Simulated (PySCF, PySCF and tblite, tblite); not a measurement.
# C7H10O: telling isomers apart by computed NMR, part 3 of 4

PySCF and tblite. Atoms count from 0. The steps go on from the part before.

## Step 10: Single-point energy, isomer B, conformer 1: B3LYP/def2-SVP in dichloromethane

The job: settings as JSON, then the geometry in Å.

```
{"job": {"xc": "B3LYP", "basis": "def2-SVP", "solvent": "dichloromethane", "kind": "sp"}, "charge": 0, "multiplicity": 1}
C      3.139721    -0.961276    -0.307147
C      2.016463    -0.682578    -0.003387
C      0.649606    -0.332983     0.334967
C     -0.346178    -1.070682    -0.571093
C     -1.767041    -0.614043    -0.237724
O     -1.922691     0.779229    -0.377591
C     -1.052674     1.491325     0.471507
C      0.416140     1.176872     0.185174
H      4.126292    -1.209942    -0.562418
H      0.464264    -0.621053     1.378703
H     -0.262814    -2.149841    -0.434429
H     -0.126231    -0.834464    -1.614124
H     -2.489651    -1.063431    -0.922351
H     -2.018834    -0.915692     0.792899
H     -1.265279     2.547943     0.295193
H     -1.281891     1.253888     1.523878
H      0.657589     1.478693    -0.835920
H      1.054451     1.734352     0.872207
```

Standard output:

```text
coarse grid: 14888 points
cycle   1  E = -347.4971293703  dE =  1.023e+00  |g| = 6.299e-01  |ddm| = 4.711e+00
cycle   2  E = -347.4435005005  dE =  5.363e-02  |g| = 8.420e-01  |ddm| = 1.788e+00
cycle   3  E = -347.5804527269  dE = -1.370e-01  |g| = 1.158e-01  |ddm| = 1.148e+00
cycle   4  E = -347.5830403105  dE = -2.588e-03  |g| = 3.207e-02  |ddm| = 1.512e-01
cycle   5  E = -347.5832558296  dE = -2.155e-04  |g| = 1.354e-02  |ddm| = 4.678e-02
cycle   6  E = -347.5832911133  dE = -3.528e-05  |g| = 6.528e-03  |ddm| = 1.816e-02
cycle   7  E = -347.5833015805  dE = -1.047e-05  |g| = 1.140e-03  |ddm| = 6.282e-03
cycle   8  E = -347.5833019157  dE = -3.352e-07  |g| = 1.412e-04  |ddm| = 1.327e-03
final grid: 143384 points
cycle   9  E = -347.6610180944  dE = -5.483e-05  |g| = 6.106e-03  |ddm| = 4.137e-02
cycle  10  E = -347.6610108680  dE =  7.226e-06  |g| = 8.548e-03  |ddm| = 1.430e-02
cycle  11  E = -347.6610267848  dE = -1.592e-05  |g| = 1.049e-03  |ddm| = 8.596e-03
cycle  12  E = -347.6610270076  dE = -2.228e-07  |g| = 3.530e-04  |ddm| = 1.354e-03
cycle  13  E = -347.6610270318  dE = -2.417e-08  |g| = 1.644e-04  |ddm| = 4.443e-04
cycle  14  E = -347.6610270382  dE = -6.396e-09  |g| = 3.796e-05  |ddm| = 1.827e-04
cycle  15  E = -347.6610270385  dE = -3.145e-10  |g| = 8.034e-06  |ddm| = 5.319e-05
converged SCF energy = -347.6610270385
```

Wall time 23 s (1 thread of AMD EPYC, shared host); peak memory 0.67 GiB.

Key values: HOMO -6.95 eV, LUMO 1.25 eV; dipole 1.15 D.

## Step 11: Shieldings, isomer B, conformer 2: B97-2/pcSseg-1 in dichloromethane

The job: settings as JSON, then the geometry in Å.

```
{"job": {"xc": "B97-2", "basis": "pcSseg-1", "solvent": "dichloromethane", "kind": "nmr", "pop": false}, "charge": 0, "multiplicity": 1}
C      2.327663    -0.396418     1.426832
C      1.649657    -0.225628     0.455555
C      0.820275    -0.017596    -0.718831
C      0.064680     1.317073    -0.622977
C     -0.989300     1.237524     0.482190
O     -1.896652     0.180363     0.269265
C     -1.240994    -1.067030     0.251590
C     -0.205232    -1.151956    -0.870214
H      2.930962    -0.546551     2.271859
H      1.479365    -0.001652    -1.596382
H     -0.431275     1.513146    -1.575869
H      0.756048     2.133885    -0.410716
H     -0.488551     1.110094     1.455174
H     -1.593675     2.146963     0.508517
H     -0.745136    -1.242595     1.219548
H     -2.025969    -1.813657     0.112321
H      0.290658    -2.123146    -0.837459
H     -0.711284    -1.046501    -1.832059
```

Standard output:

```text
coarse grid: 14888 points
cycle   1  E = -347.6158797222  dE =  1.082e+00  |g| = 6.154e-01  |ddm| = 3.898e+00
cycle   2  E = -347.5754941384  dE =  4.039e-02  |g| = 7.932e-01  |ddm| = 1.279e+00
cycle   3  E = -347.6921235476  dE = -1.166e-01  |g| = 1.099e-01  |ddm| = 8.132e-01
cycle   4  E = -347.6943104402  dE = -2.187e-03  |g| = 3.067e-02  |ddm| = 1.046e-01
cycle   5  E = -347.6944940180  dE = -1.836e-04  |g| = 1.344e-02  |ddm| = 3.589e-02
cycle   6  E = -347.6945273525  dE = -3.333e-05  |g| = 6.287e-03  |ddm| = 1.480e-02
cycle   7  E = -347.6945369428  dE = -9.590e-06  |g| = 8.753e-04  |ddm| = 4.439e-03
final grid: 143384 points
cycle   8  E = -347.7491162769  dE = -8.664e-05  |g| = 6.132e-03  |ddm| = 5.855e-02
cycle   9  E = -347.7491076659  dE =  8.611e-06  |g| = 9.254e-03  |ddm| = 1.125e-02
cycle  10  E = -347.7491229926  dE = -1.533e-05  |g| = 6.424e-04  |ddm| = 6.661e-03
cycle  11  E = -347.7491230232  dE = -3.057e-08  |g| = 5.434e-04  |ddm| = 8.779e-04
cycle  12  E = -347.7491230930  dE = -6.986e-08  |g| = 1.208e-04  |ddm| = 4.573e-04
cycle  13  E = -347.7491230964  dE = -3.349e-09  |g| = 1.995e-05  |ddm| = 1.197e-04
cycle  14  E = -347.7491230965  dE = -8.845e-11  |g| = 5.438e-06  |ddm| = 2.469e-05
converged SCF energy = -347.7491230965

GIAO shielding tensors (ppm)
atom      isotropic    diamagn.    paramagn.     s11        s22        s33       span
  0 C      111.087     257.361    -146.274     38.422     44.285    250.553    212.131
  1 C       95.904     265.588    -169.684    -10.170      4.362    293.520    303.690
  2 C      159.855     243.840     -83.985    150.599    154.687    174.280     23.682
  3 C      152.049     248.013     -95.964    144.910    151.033    160.204     15.294
  4 C      119.188     244.704    -125.516     93.445    101.490    162.631     69.186
  5 O      290.275     396.378    -106.103    241.541    298.207    331.079     89.538
  6 C      119.194     244.705    -125.511     93.455    101.495    162.632     69.177
  7 C      152.060     248.013     -95.953    144.933    151.034    160.214     15.280
  8 H       29.895      34.893      -4.999     24.483     24.572     40.629     16.146
  9 H       28.701      28.410       0.291     24.079     26.609     35.415     11.336
 10 H       29.928      30.354      -0.425     26.508     27.390     35.886      9.378
 11 H       30.315      29.676       0.640     26.157     28.434     36.356     10.199
 12 H       27.672      29.760      -2.087     23.822     27.577     31.618      7.796
 13 H       27.837      28.222      -0.385     23.105     26.791     33.615     10.510
 14 H       27.674      29.760      -2.086     23.824     27.579     31.618      7.793
 15 H       27.838      28.222      -0.384     23.106     26.792     33.616     10.510
 16 H       30.317      29.676       0.640     26.157     28.434     36.358     10.201
 17 H       29.929      30.355      -0.426     26.511     27.391     35.886      9.375
```

Run time: 45 s. Hardware: 1 thread of AMD EPYC, shared host; peak memory 1 GiB.

In short: HOMO -6.88 eV, LUMO 1.03 eV; dipole 1.33 D.

## Step 12: Single-point energy, isomer B, conformer 2: B3LYP/def2-SVP in dichloromethane

The job, as its differences from that of step 11:

```diff
@@ -1,2 +1,2 @@
-{"job": {"xc": "B97-2", "basis": "pcSseg-1", "solvent": "dichloromethane", "kind": "nmr", "pop": false}, "charge": 0, "multiplicity": 1}
+{"job": {"xc": "B3LYP", "basis": "def2-SVP", "solvent": "dichloromethane", "kind": "sp"}, "charge": 0, "multiplicity": 1}
 C      2.327663    -0.396418     1.426832
```

Standard output:

```text
coarse grid: 14888 points
cycle   1  E = -347.4955175832  dE =  1.024e+00  |g| = 6.295e-01  |ddm| = 4.642e+00
cycle   2  E = -347.4433090328  dE =  5.221e-02  |g| = 8.371e-01  |ddm| = 1.874e+00
cycle   3  E = -347.5785700872  dE = -1.353e-01  |g| = 1.148e-01  |ddm| = 1.198e+00
cycle   4  E = -347.5810647489  dE = -2.495e-03  |g| = 3.455e-02  |ddm| = 1.463e-01
cycle   5  E = -347.5813035250  dE = -2.388e-04  |g| = 1.575e-02  |ddm| = 5.208e-02
cycle   6  E = -347.5813522113  dE = -4.869e-05  |g| = 7.077e-03  |ddm| = 2.056e-02
cycle   7  E = -347.5813645918  dE = -1.238e-05  |g| = 1.023e-03  |ddm| = 6.619e-03
cycle   8  E = -347.5813648651  dE = -2.734e-07  |g| = 1.522e-04  |ddm| = 1.239e-03
final grid: 143384 points
cycle   9  E = -347.6591461290  dE = -5.677e-05  |g| = 5.904e-03  |ddm| = 5.262e-02
cycle  10  E = -347.6591403673  dE =  5.762e-06  |g| = 7.951e-03  |ddm| = 1.425e-02
cycle  11  E = -347.6591546258  dE = -1.426e-05  |g| = 1.079e-03  |ddm| = 8.807e-03
cycle  12  E = -347.6591548523  dE = -2.265e-07  |g| = 3.764e-04  |ddm| = 1.429e-03
cycle  13  E = -347.6591548814  dE = -2.911e-08  |g| = 1.566e-04  |ddm| = 4.287e-04
cycle  14  E = -347.6591548870  dE = -5.637e-09  |g| = 3.985e-05  |ddm| = 1.807e-04
cycle  15  E = -347.6591548874  dE = -3.341e-10  |g| = 7.714e-06  |ddm| = 5.700e-05
converged SCF energy = -347.6591548874
```

Run time: 23 s. Hardware: 1 thread of AMD EPYC, shared host; peak memory 0.67 GiB.

Key values: HOMO -6.77 eV, LUMO 1.05 eV; dipole 1.31 D.

## Step 13: The ensemble, isomer B: properties at B97-2/pcSseg-1 in dichloromethane

The job: settings as JSON, then the geometry in Å.

```
{"job": {"study": "conf", "smiles": "C#CC1CCOCC1", "search": {"seed": 6033, "n_embed": 60, "ff_keep": 14, "window": 2.5, "nmax": 6, "temps": [250, 298.15, 350], "t_ref": 298.15, "order": 0.001}, "level": {"nmr": {"xc": "B97-2", "basis": "pcSseg-1", "solvent": "dichloromethane"}, "sp": {"xc": "B3LYP", "basis": "def2-SVP", "solvent": "dichloromethane"}}, "kind": "conf"}, "charge": 0, "multiplicity": 1}
C      3.139721    -0.961276    -0.307147
C      2.016463    -0.682578    -0.003387
C      0.649606    -0.332983     0.334967
C     -0.346178    -1.070682    -0.571093
C     -1.767041    -0.614043    -0.237724
O     -1.922691     0.779229    -0.377591
C     -1.052674     1.491325     0.471507
C      0.416140     1.176872     0.185174
H      4.126292    -1.209942    -0.562418
H      0.464264    -0.621053     1.378703
H     -0.262814    -2.149841    -0.434429
H     -0.126231    -0.834464    -1.614124
H     -2.489651    -1.063431    -0.922351
H     -2.018834    -0.915692     0.792899
H     -1.265279     2.547943     0.295193
H     -1.281891     1.253888     1.523878
H      0.657589     1.478693    -0.835920
H      1.054451     1.734352     0.872207
```

Standard output:

```text
conformer  sym    E(xTB)   E(DFT)   G(298.15 K)  weight  dipole/D
    1     Cs      0.037    0.000    0.000   0.7186    1.150
    2     Cs      0.000    0.396    0.555   0.2814    1.306

mean shielding (ppm) by class
class atoms           250 K   298.15 K      350 K
  0 C  0            113.686    113.587    113.508
  1 C  1             94.811     94.853     94.886
  2 C  2            158.511    158.562    158.603
  3 C  3,7          150.294    150.361    150.415
  4 C  4,6          116.609    116.707    116.785
  5 O  5            289.906     289.92    289.932
  6 H  8             29.984     29.981     29.978
  7 H  9              29.17     29.152     29.138
  8 H  10,17         30.027     30.023      30.02
  9 H  11,16         30.205     30.209     30.212
 10 H  12,14          27.66      27.66     27.661
 11 H  13,15         28.133     28.122     28.113
```

The search (ETKDG and KDG, MMFF94s, GFN2-xTB) embedded 60 structures, kept 5 distinct ones after the force field and 2 after xTB; 2 were carried on (window 2.5 kcal/mol at the search's own energies). Energies: B3LYP/def2-SVP in dichloromethane with D3(BJ).

Conformer by conformer (298 K):

```csv
no.,group,mirror pair,ΔE xTB,ΔE DFT,ΔG,weight (%),μ (D),"A, B, C (GHz)"
1,Cs,no,0.04,0.00,0.00,71.9,1.15,"4.65, 1.41, 1.16"
2,Cs,no,0.00,0.40,0.56,28.1,1.31,"3.22, 1.77, 1.60"
```

Energies in kcal/mol. ΔG holds xTB vibrations and rotation, symmetry numbers and mirror pairs.

Weights (%) by temperature:

```csv
no.,250 K,298 K,350 K
1,74.7,71.9,69.6
2,25.3,28.1,30.4
```

How the weights hang on the way they are made:

```csv
scheme,1,2,mean μ (D)
DFT free energy,72,28,1.19
"DFT energy, symmetry counted",66,34,1.20
DFT energy alone,66,34,1.20
"xTB energy, symmetry counted",48,52,1.23
xTB free energy,55,45,1.22
lowest conformer only,100,0,1.15
equal weights,50,50,1.23
conformers found from three starts alone,100,0,1.15
```

Shifts against references run at the same level (1H TMS 31.80, 13C TMS 187.0 ppm of shielding), by class of atoms, at 298 K:

```csv
atoms,environment,no. 1,no. 2,average
C1,alkyne carbon,92.5,91.1,92.1
C0,terminal alkyne carbon,72.4,75.9,73.4
"C4, C6",sp3 CH2 bonded to O,71.2,67.8,70.3
"C3, C7",sp3 CH2 in a ring,37.3,34.9,36.6
C2,propargylic sp3 CH,28.9,27.1,28.4
"H12, H14",hydrogen on an sp3 CH2 bonded to O,4.15,4.13,4.14
"H13, H15",hydrogen on an sp3 CH2 bonded to O,3.57,3.96,3.68
H9,hydrogen on a propargylic sp3 CH,2.47,3.10,2.65
H8,hydrogen on a terminal alkyne carbon,1.79,1.91,1.82
"H10, H17",hydrogen on an sp3 CH2 in a ring,1.74,1.87,1.78
"H11, H16",hydrogen on an sp3 CH2 in a ring,1.63,1.48,1.59
O5,ether oxygen,289.8 (σ),290.3 (σ),289.9 (σ)
```

Effective distances for nuclear Overhauser effects, ⟨r⁻⁶⟩^(−1/6) over all pairs of two classes (Å): H10···H11 1.99; H12···H13 2.00; H9···H10 2.47; H9···H13 2.70; H10···H13 2.75; H11···H12 2.75; H9···H11 2.84; H10···H12 2.92.

## Step 14: Shieldings, isomer B, conformer 1: wB97X-D/pcSseg-1

The job: settings as JSON, then the geometry in Å.

```
{"job": {"xc": "wB97X-D", "basis": "pcSseg-1", "kind": "nmr", "pop": false}, "charge": 0, "multiplicity": 1}
C      3.146330    -0.962197    -0.311112
C      2.020450    -0.683363    -0.005171
C      0.645393    -0.331185     0.333819
C     -0.350446    -1.074914    -0.573537
C     -1.776748    -0.629177    -0.237553
O     -1.916427     0.771179    -0.360142
C     -1.052541     1.506315     0.481770
C      0.415213     1.183223     0.186535
H      4.141159    -1.213791    -0.565942
H      0.456844    -0.618997     1.378875
H     -0.258752    -2.154235    -0.430699
H     -0.133801    -0.842973    -1.619999
H     -2.488985    -1.072843    -0.941423
H     -2.039997    -0.953388     0.784394
H     -1.255788     2.564199     0.283987
H     -1.277272     1.294571     1.541699
H      0.657241     1.491359    -0.834390
H      1.059368     1.732532     0.877234
```

Standard output:

```text
coarse grid: 14888 points
cycle   1  E = -347.6021070386  dE =  1.404e+00  |g| = 6.311e-01  |ddm| = 3.906e+00
cycle   2  E = -347.6028333424  dE = -7.263e-04  |g| = 6.853e-01  |ddm| = 1.016e+00
cycle   3  E = -347.6820216077  dE = -7.919e-02  |g| = 6.989e-02  |ddm| = 5.049e-01
cycle   4  E = -347.6829190382  dE = -8.974e-04  |g| = 2.576e-02  |ddm| = 8.185e-02
cycle   5  E = -347.6830639149  dE = -1.449e-04  |g| = 9.885e-03  |ddm| = 2.988e-02
cycle   6  E = -347.6830842706  dE = -2.036e-05  |g| = 3.391e-03  |ddm| = 9.747e-03
cycle   7  E = -347.6830870375  dE = -2.767e-06  |g| = 5.035e-04  |ddm| = 2.925e-03
final grid: 143384 points
cycle   8  E = -347.7513971628  dE = -2.358e-04  |g| = 4.482e-03  |ddm| = 7.693e-02
cycle   9  E = -347.7514016178  dE = -4.455e-06  |g| = 2.821e-03  |ddm| = 1.073e-02
cycle  10  E = -347.7514034202  dE = -1.802e-06  |g| = 6.831e-04  |ddm| = 2.877e-03
cycle  11  E = -347.7514035722  dE = -1.520e-07  |g| = 1.647e-04  |ddm| = 1.403e-03
cycle  12  E = -347.7514035780  dE = -5.793e-09  |g| = 1.083e-04  |ddm| = 2.584e-04
cycle  13  E = -347.7514035811  dE = -3.085e-09  |g| = 2.069e-05  |ddm| = 1.369e-04
cycle  14  E = -347.7514035812  dE = -1.407e-10  |g| = 6.480e-06  |ddm| = 4.136e-05
converged SCF energy = -347.7514035812

GIAO shielding tensors (ppm)
atom      isotropic    diamagn.    paramagn.     s11        s22        s33       span
  0 C      110.480     259.617    -149.137     40.080     42.189    249.171    209.090
  1 C       93.917     257.889    -163.972    -13.162     -5.240    300.153    313.314
  2 C      157.732     247.848     -90.117    151.070    151.475    170.650     19.580
  3 C      149.797     248.147     -98.349    141.365    148.405    159.622     18.256
  4 C      116.225     243.334    -127.109     92.916    101.318    154.442     61.527
  5 O      291.679     394.815    -103.137    237.385    300.824    336.827     99.443
  6 C      116.222     243.336    -127.114     92.926    101.318    154.422     61.496
  7 C      149.798     248.145     -98.347    141.354    148.422    159.616     18.262
  8 H       30.000      34.000      -4.000     24.823     24.870     40.307     15.484
  9 H       29.642      29.848      -0.206     25.340     29.509     34.076      8.736
 10 H       30.197      30.181       0.016     26.158     28.705     35.727      9.569
 11 H       30.109      30.674      -0.565     26.696     29.025     34.606      7.910
 12 H       27.674      27.742      -0.067     23.046     26.740     33.237     10.192
 13 H       28.394      29.080      -0.686     23.561     28.005     33.616     10.055
 14 H       27.674      27.742      -0.067     23.046     26.741     33.237     10.190
 15 H       28.394      29.080      -0.686     23.563     28.004     33.615     10.051
 16 H       30.110      30.674      -0.564     26.699     29.025     34.607      7.908
 17 H       30.196      30.180       0.016     26.157     28.706     35.726      9.569
```

It took 67 s on 1 thread of AMD EPYC, shared host; peak memory 1 GiB.

In short: HOMO -9.24 eV, LUMO 3.00 eV; dipole 0.93 D.

(Continued in part 4 of 4.)
